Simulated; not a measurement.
# CH₇Ga (built from SMILES C.[GaH3]): a barrier at many levels of theory

Aim: the barrier and energy of one elementary step (Ga1–C6 formed, H2–H5 formed, Ga1–H2 broken, H5–C6 broken) from LDA up to coupled cluster, on fixed structures, to see where each rung fails.

Program: an electronic-structure code, Gaussian basis. Level of theory: single points in def2-TZVPP on PBE0-D4/def2-TZVP structures. These are calculated values, not measurements.

Levels: SPW92, PBE-D4, BLYP-D4, r2SCAN-D4, B97M-V, PBE0-D4, B3LYP-D4, r2SCAN0-D4, BHLYP-D4, CAM-B3LYP-D4, wB97X-V, wB97M-V, B2PLYP, PBE-QIDH, RPA on PBE, Hartree-Fock, MP2, CCSD, CCSD(T). The reference is CCSD(T) at the basis limit, from triple and quadruple zeta. Zero-point energies come from PBE0-D4 vibrations.

Cores are frozen in the correlated methods. Filled d shells of the heavier atoms are correlated. B3LYP uses VWN-RPA correlation. B2PLYP carries no dispersion term here.

22 further runs of the same task are left out: 22 set aside as unsound or not needed.

**1. The three structures**

Charge 0, multiplicity 1. The folders r, ts and p hold the start, the saddle and the end; their coordinates stand in the first inputs.

| pair | r (Å) | ts (Å) | p (Å) |
| --- | --- | --- | --- |
| Ga1–C6 | 2.978 | 2.199 | 1.972 |
| H2–H5 | 2.523 | 1.073 | 0.753 |
| Ga1–H2 | 1.570 | 1.754 | 2.396 |
| H5–C6 | 1.095 | 1.501 | 2.942 |

**2. wB97M-V/def2-TZVPP**

r/in.yaml

```yaml
crystal:
  periodic: [false, false, false]
  atoms:
    - {symbol: Ga, position_ang: [-1.008286, 0.980360, -0.848551]}
    - {symbol: H, position_ang: [0.160206, 1.845924, -1.439793]}
    - {symbol: H, position_ang: [-1.546267, -0.255799, -1.650033]}
    - {symbol: H, position_ang: [-1.718126, 1.429129, 0.476159]}
    - {symbol: H, position_ang: [1.105565, 0.033256, 0.039260]}
    - {symbol: C, position_ang: [0.817347, -0.798681, 0.690600]}
    - {symbol: H, position_ang: [1.210961, -0.601257, 1.686402]}
    - {symbol: H, position_ang: [-0.265909, -0.919084, 0.761771]}
    - {symbol: H, position_ang: [1.244511, -1.713847, 0.284086]}
basis:
  gaussian: {orbitals: def2-TZVPP}
hamiltonian: {xc: {name: wB97M-V}}
```

ts/in.yaml

```yaml
crystal:
  periodic: [false, false, false]
  atoms:
    - {symbol: Ga, position_ang: [-0.901760, 0.561810, -0.514070]}
    - {symbol: H, position_ang: [0.614897, 1.305711, -0.986099]}
    - {symbol: H, position_ang: [-1.401511, -0.252597, -1.733588]}
    - {symbol: H, position_ang: [-1.575135, 1.522060, 0.498157]}
    - {symbol: H, position_ang: [0.755533, 0.479149, -0.317213]}
    - {symbol: C, position_ang: [0.525806, -0.695351, 0.589488]}
    - {symbol: H, position_ang: [1.107417, -0.254375, 1.400973]}
    - {symbol: H, position_ang: [-0.271462, -1.284610, 1.050509]}
    - {symbol: H, position_ang: [1.146213, -1.381797, 0.011743]}
basis:
  gaussian: {orbitals: def2-TZVPP}
hamiltonian: {xc: {name: wB97M-V}}
```

p/in.yaml

```yaml
crystal:
  periodic: [false, false, false]
  atoms:
    - {symbol: Ga, position_ang: [-0.879505, 0.228625, -0.243265]}
    - {symbol: H, position_ang: [0.662428, 1.712007, -1.321025]}
    - {symbol: H, position_ang: [-1.349753, -0.172440, -1.690525]}
    - {symbol: H, position_ang: [-1.497322, 1.511359, 0.427253]}
    - {symbol: H, position_ang: [1.148552, 1.280987, -0.939872]}
    - {symbol: C, position_ang: [0.317905, -0.955038, 0.782605]}
    - {symbol: H, position_ang: [0.905427, -0.405953, 1.520289]}
    - {symbol: H, position_ang: [-0.297468, -1.677779, 1.328460]}
    - {symbol: H, position_ang: [0.989737, -1.521768, 0.135978]}
basis:
  gaussian: {orbitals: def2-TZVPP}
hamiltonian: {xc: {name: wB97M-V}}
```

The command line of these runs was not kept.

After this run come: CCSD(T)/def2-TZVPP; MP2/def2-QZVPP; Vibrations of the start structure; Vibrations of the end structure.

Q: Predict the outcome of this session. Wanted: barrier, CCSD(T)/CBS; reverse barrier, CCSD(T)/CBS; step energy, CCSD(T)/CBS; barrier with zero-point energy; step energy with zero-point energy; imaginary mode at the saddle; largest T1 diagnostic.

The runs gave:

```
                          quantity          value
              barrier, CCSD(T)/CBS  39.9 kcal/mol
      reverse barrier, CCSD(T)/CBS  32.0 kcal/mol
          step energy, CCSD(T)/CBS  +7.9 kcal/mol
    barrier with zero-point energy  38.4 kcal/mol
step energy with zero-point energy  +5.4 kcal/mol
      imaginary mode at the saddle     1425i cm⁻¹
             largest T1 diagnostic          0.013
```

What this shows: The functionals run from PBE-QIDH, off by +0.1 kcal/mol, to SPW92, off by -13.3 kcal/mol, against CCSD(T)/CBS. Mean unsigned error by rung: LDA 13.3, GGA 3.4, meta-GGA 2.3, hybrid 2.7, range-separated hybrid 2.1, double hybrid 1.1 kcal/mol. PBE-D4 gives a barrier 5.9 kcal/mol too low, outside chemical accuracy (1 kcal/mol). The barrier rises with the share of exact exchange, from BLYP-D4 through B3LYP-D4 to BHLYP-D4 (-0.9, +1.4, +5.9 kcal/mol). Hartree-Fock, with no correlation, is off by +17.5 kcal/mol. Zero-point motion lowers the barrier by 1.4 kcal/mol. The start and the end structure keeps an imaginary mode: no true minimum.

Timing: 136 of the runs behind this (inputs of 2 to 9 atoms) took 0.05 to 65 s of wall time each (median 1.8 s), on 2 threads (processor not recorded). Among them: BLYP-D4/def2-TZVPP (7 runs, 2 to 9 atoms), 0.1 to 1.5 s each; B3LYP-D4/def2-TZVPP (7 runs, 2 to 9 atoms), 0.1 to 2.2 s each; PBE0-D4/def2-TZVPP (7 runs, 2 to 9 atoms), 0.1 to 2.2 s each; CCSD(T)/def2-QZVPP (2 runs, 2 to 5 atoms), 1.1 to 7.5 s each; CCSD(T)/def2-TZVPP (7 runs, 2 to 9 atoms), 0.56 to 37 s each; PBE0-D4/def2-TZVP vibrational analysis (7 runs, 2 to 9 atoms), 0.25 to 65 s each. The times give a sense of scale, and aren't a controlled comparison. The program was a development build.
